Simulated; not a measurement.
# RaF2 (Fm-3m): convergence with xc grid

Aim: find how far xc grid must go before the results for RaF2 settle, at PBE. This setting moves, with any that are tied to it; all else stays.

All numbers are computed with an electronic-structure code; they aren't measurements. Logs are shortened: lines on timing, memory, paths and dates and some standing lists are left out, and cuts for length are marked.

### Step 1. The crystal as given

Symmetry: Fm-3m, No. 225, cubic system. Conventional cell: a = 6.368 Å, b = 6.368 Å, c = 6.368 Å, α = 90.00°, β = 90.00°, γ = 90.00°. Ra (site symmetry m-3m) is surrounded by 8 F at 2.76 Å. F (site symmetry -43m) has 4 Ra at 2.76 Å as nearest neighbours.

### Step 2. With xc grid 1

input.yaml

```yaml
crystal:
  lattice:
    - [0.0, 3.184, 3.184]
    - [3.184, 0.0, 3.184]
    - [3.184, 3.184, 0.0]
  atoms:
    - { symbol: Ra, position: [0.0, 0.0, 0.0] }
    - { symbol: F, position: [0.75, 0.75, 0.75] }
    - { symbol: F, position: [0.25, 0.25, 0.25] }
kpoints:
  mp_grid: { grid: [7, 7, 7] }
scf:
  occupations: { method: fermi_dirac, width: 0.05 }
hamiltonian:
  xc: pbe
  pseudopotentials: { kind: all_electron, lapw: { basis_error: 0.001 } }
output:
  forces: true
  stress: true
  eigenvalues: true
basis:
  xc_grid: 1
```

Potentials or basis: all-electron LAPW, scalar-relativistic.

Started as:

```sh
dft run input.yaml --threads 2 --pin off --max-ram 6144MiB --backend cpu --events-out ev --progress --plain --runs-dir out
```

Standard output:

```text
Warning: RAYON_NUM_THREADS=2 ignored (pool sized by the plan → 2); use --threads N
LAPW: plane waves up to 7.484 Å⁻¹, error target 1.0e-3 eV per atom; small_component_spin mean_spin; F in spheres of 1.274 Å, 7 of its electrons in bands, Dirac shells []; Ra in spheres of 1.483 Å, 42 of its electrons in bands, Dirac shells [] (how accurate: hamiltonian.pseudopotentials.lapw.basis_error, Limitations)
Engine: dft, x86_64-unknown-linux-gnu
Pseudopotentials: kind: all_electron
Pseudopotential: Ra, LAPW, valence charge 42, lapw/all_electron/scalar/gaussian/Ra, Koelling and Harmon's equation, gaussian nucleus
Pseudopotential: F, LAPW, valence charge 7, lapw/all_electron/scalar/gaussian/F, Koelling and Harmon's equation, gaussian nucleus
Functional definition: PBE
  parameter kappa = 0.804
  parameter beta = 0.06672455060314922
  exchange = pbe_x(kappa = kappa, mu = beta*pi^2/3)
  correlation = pbe_c(beta = beta)
Crystal: 3 atoms, lattice volume = 64.558 Å³
Basis set: ecut = 213.38384023659648 eV, 459 PW (Γ), exchange–correlation at level 1
Bands: 34, of which v1, the nominal top of the filled ones, is band 28 counted from 1 (27 counted from 0)
Symmetry: 48 space group operations
Space group: Fm-3m (ITA 225), of the structure as read, at distance tolerance 4.0e-5 Å
k-points: 20 of 343
Non-local potential: Ra, projectors of the file, none
Non-local potential: F, projectors of the file, none
Initial density: superposition of atomic densities (chi_scale 0.1, normalization cell, long waves kept (reshape's long-wave potential 0.00 eV rms))
Initial wavefunctions: plane waves of lowest kinetic energy (no species holds an atomic orbital)
Functional: x = pbe(κ = 0.804, μ = 0.2195149727645171), c = pbe(β = 0.06672455060314922)
[... 13 lines left out ...]
Free energy (F): -684722.785526 eV
Harris-Foulkes:  -684722.785526 eV  (|F-HF|=1.28e-9)
Internal energy: -684722.785526 eV  (E = F + TS)
E sigma→0 (E₀):  -684722.785526 eV
Fermi energy:    9.469574 eV
--- Per-component energies (eV) ---
  E_band       = -5431.943311
  E_kinetic    = 808960.394859
  E_xc         = -12527.624784
  E_electrostatic = -1481155.555601  (all electrons and nuclei)
  E_smearing   = -0.000000  (= −TS)
  E_closure    = 0.000000  (closes the sum)
  E_atoms      = -684706.453984  (free atoms, spherical and without spin; not in F)
  Σ components = -684722.785526   (vs F -684722.785526, Δ=0.00e0)
  Basis errors (estimates in eV, not in F): energy 3.5e-4 per atom: plane waves 3.1e-4 (1.8e-4 summed), levels above the bands 4.9e-80, relativity 3.4e-8, radial functions 3.4e-5, core shells 1.5e-9; eigenvalues (radial functions only) 2.6e-5; not estimated: angular momenta, meshes, grids; target (lapw.basis_error) 1.0e-3; muffin-tin radii F 1.274 Å, Ra 1.483 Å
--- Forces (eV/Å), atoms counted from 1 ---
  atom   1  Ra     0.00000000    -0.00000000     0.00000000
  atom   2  F     -0.00000000     0.00000000     0.00000000
  atom   3  F     -0.00000000    -0.00000000    -0.00000000
  max |Σ_I F_I| component: 1.16e-17 eV/Å
--- Stress (GPa, compression-positive) ---
        1.823261      -0.000000       0.000000
       -0.000000       1.823261       0.000000
        0.000000       0.000000       1.823261
  P = ⅓ Tr σ = 1.8233 GPa (18.233 kbar)
--- Band table (eV; the first three rows and the last of 20) ---
  k-point 0: bands = ["-255.7279", "-255.7279", "-255.7279", "-255.7261", "-255.7261", "-255.7261", "-255.7238", "-225.1756", "-142.6949", "-142.6949", "-142.6949", "-52.4471", "-52.4471", "-52.4424", "-52.4424", "-52.4424", "-18.4355", "-12.7362", "-12.6828", "-0.0365", "-0.0365", "-0.0365", "4.8771", "4.8771", "4.8771", "6.1550", "6.1550", "6.1550", "12.3904", "16.1274", "16.1274", "18.2375", "18.2375", "18.2375"]
  k-point 1: bands = ["-255.7279", "-255.7279", "-255.7279", "-255.7261", "-255.7261", "-255.7261", "-255.7238", "-225.1756", "-142.6949", "-142.6949", "-142.6949", "-52.4471", "-52.4471", "-52.4424", "-52.4424", "-52.4424", "-18.4159", "-12.7624", "-12.6970", "-0.1073", "-0.0808", "-0.0808", "4.9585", "4.9585", "5.0919", "6.0082", "6.1486", "6.1486", "12.8936", "16.0498", "16.0498", "17.9270", "18.2738", "18.2738"]
  k-point 2: bands = ["-255.7279", "-255.7279", "-255.7279", "-255.7261", "-255.7261", "-255.7261", "-255.7238", "-225.1756", "-142.6949", "-142.6949", "-142.6949", "-52.4471", "-52.4471", "-52.4424", "-52.4424", "-52.4424", "-18.3710", "-12.8192", "-12.7321", "-0.2485", "-0.1756", "-0.1756", "5.1209", "5.1209", "5.5468", "5.7679", "6.1537", "6.1537", "13.9986", "15.9487", "15.9487", "17.0701", "18.4243", "18.4243"]
  k-point 19: bands = ["-255.7279", "-255.7279", "-255.7279", "-255.7261", "-255.7261", "-255.7261", "-255.7238", "-225.1756", "-142.6949", "-142.6949", "-142.6949", "-52.4472", "-52.4471", "-52.4424", "-52.4423", "-52.4423", "-18.2954", "-12.8653", "-12.8381", "-0.5676", "-0.3339", "-0.1961", "5.0497", "5.7718", "5.9189", "5.9518", "6.0881", "6.1185", "13.8967", "16.3301", "16.5736", "16.9877", "18.8953", "18.8981"]
```

Wall time 5.6 s (2 threads of Intel Xeon Platinum 8488C (Sapphire Rapids), shared host); peak memory 0.34 GiB.

What came out:

```
Free energy            : -684722.7855 eV
Pressure               : 1.8 GPa
Band gap on the k mesh : 6.09 eV, indirect (least direct gap 6.24 eV)
```

### Step 3. With xc grid 2

input.yaml, as its differences from that of step 2:

```diff
@@ -21,2 +21,2 @@
 basis:
-  xc_grid: 1
+  xc_grid: 2
```

Potentials or basis: all-electron LAPW, scalar-relativistic.

Started as:

```sh
dft run input.yaml --threads 2 --pin off --max-ram 6144MiB --backend cpu --events-out ev --progress --plain --runs-dir out
```

Wall time 4.8 s (2 threads of Intel Xeon Platinum 8488C (Sapphire Rapids), shared host); peak memory 0.33 GiB.

What came out:

* Free energy: -684722.7855 eV
* Pressure: 1.8 GPa
* Band gap on the k mesh: 6.09 eV, indirect (least direct gap 6.24 eV)

### Step 4. With xc grid 3

input.yaml, as its differences from that of step 3:

```diff
@@ -21,2 +21,2 @@
 basis:
-  xc_grid: 2
+  xc_grid: 3
```

Started as:

```sh
dft run input.yaml --threads 2 --pin off --max-ram 6144MiB --backend cpu --events-out ev --progress --plain --runs-dir out
```

It took 5.4 s on 2 threads of Intel Xeon Platinum 8488C (Sapphire Rapids), shared host; peak memory 0.35 GiB.

Results (log left out):

| Item | Value |
| --- | --- |
| Free energy | -684722.7855 eV |
| Pressure | 1.8 GPa |
| Band gap on the k mesh | 6.09 eV, indirect (least direct gap 6.24 eV) |

### Step 5. With xc grid 4

input.yaml, as its differences from that of step 4:

```diff
@@ -21,2 +21,2 @@
 basis:
-  xc_grid: 3
+  xc_grid: 4
```

Started as:

```sh
dft run input.yaml --threads 2 --pin off --max-ram 6144MiB --backend cpu --events-out ev --progress --plain --runs-dir out
```

Wall time 4.8 s (2 threads of Intel Xeon Platinum 8488C (Sapphire Rapids), shared host); peak memory 0.35 GiB.

Results (log left out):

| Property | Result |
| --- | --- |
| Free energy | -684722.7855 eV |
| Pressure | 1.8 GPa |
| Band gap on the k mesh | 6.09 eV, indirect (least direct gap 6.24 eV) |

### Step 6. Result

| xc grid | energy less the tightest run, at zero smearing (meV/atom) | SCF cycles | CPU time (s) | peak memory (GiB) |
| --- | --- | --- | --- | --- |
| 1 | 0.00 | 8 | 10 | 0.34 |
| 2 | 0.00 | 8 | 9 | 0.33 |
| 3 | 0.00 | 8 | 10 | 0.35 |
| 4 | 0.00 | 8 | 8.9 | 0.35 |

Against the tightest run, the energy stays within 1 meV/atom from 1 on. The tightest run that finished is the yardstick and may itself not be fully converged.

Caveats: spin-orbit coupling is left out, which moves the levels of the heavy elements; an odd mesh through Γ misses points on the zone boundary, where band edges often lie.
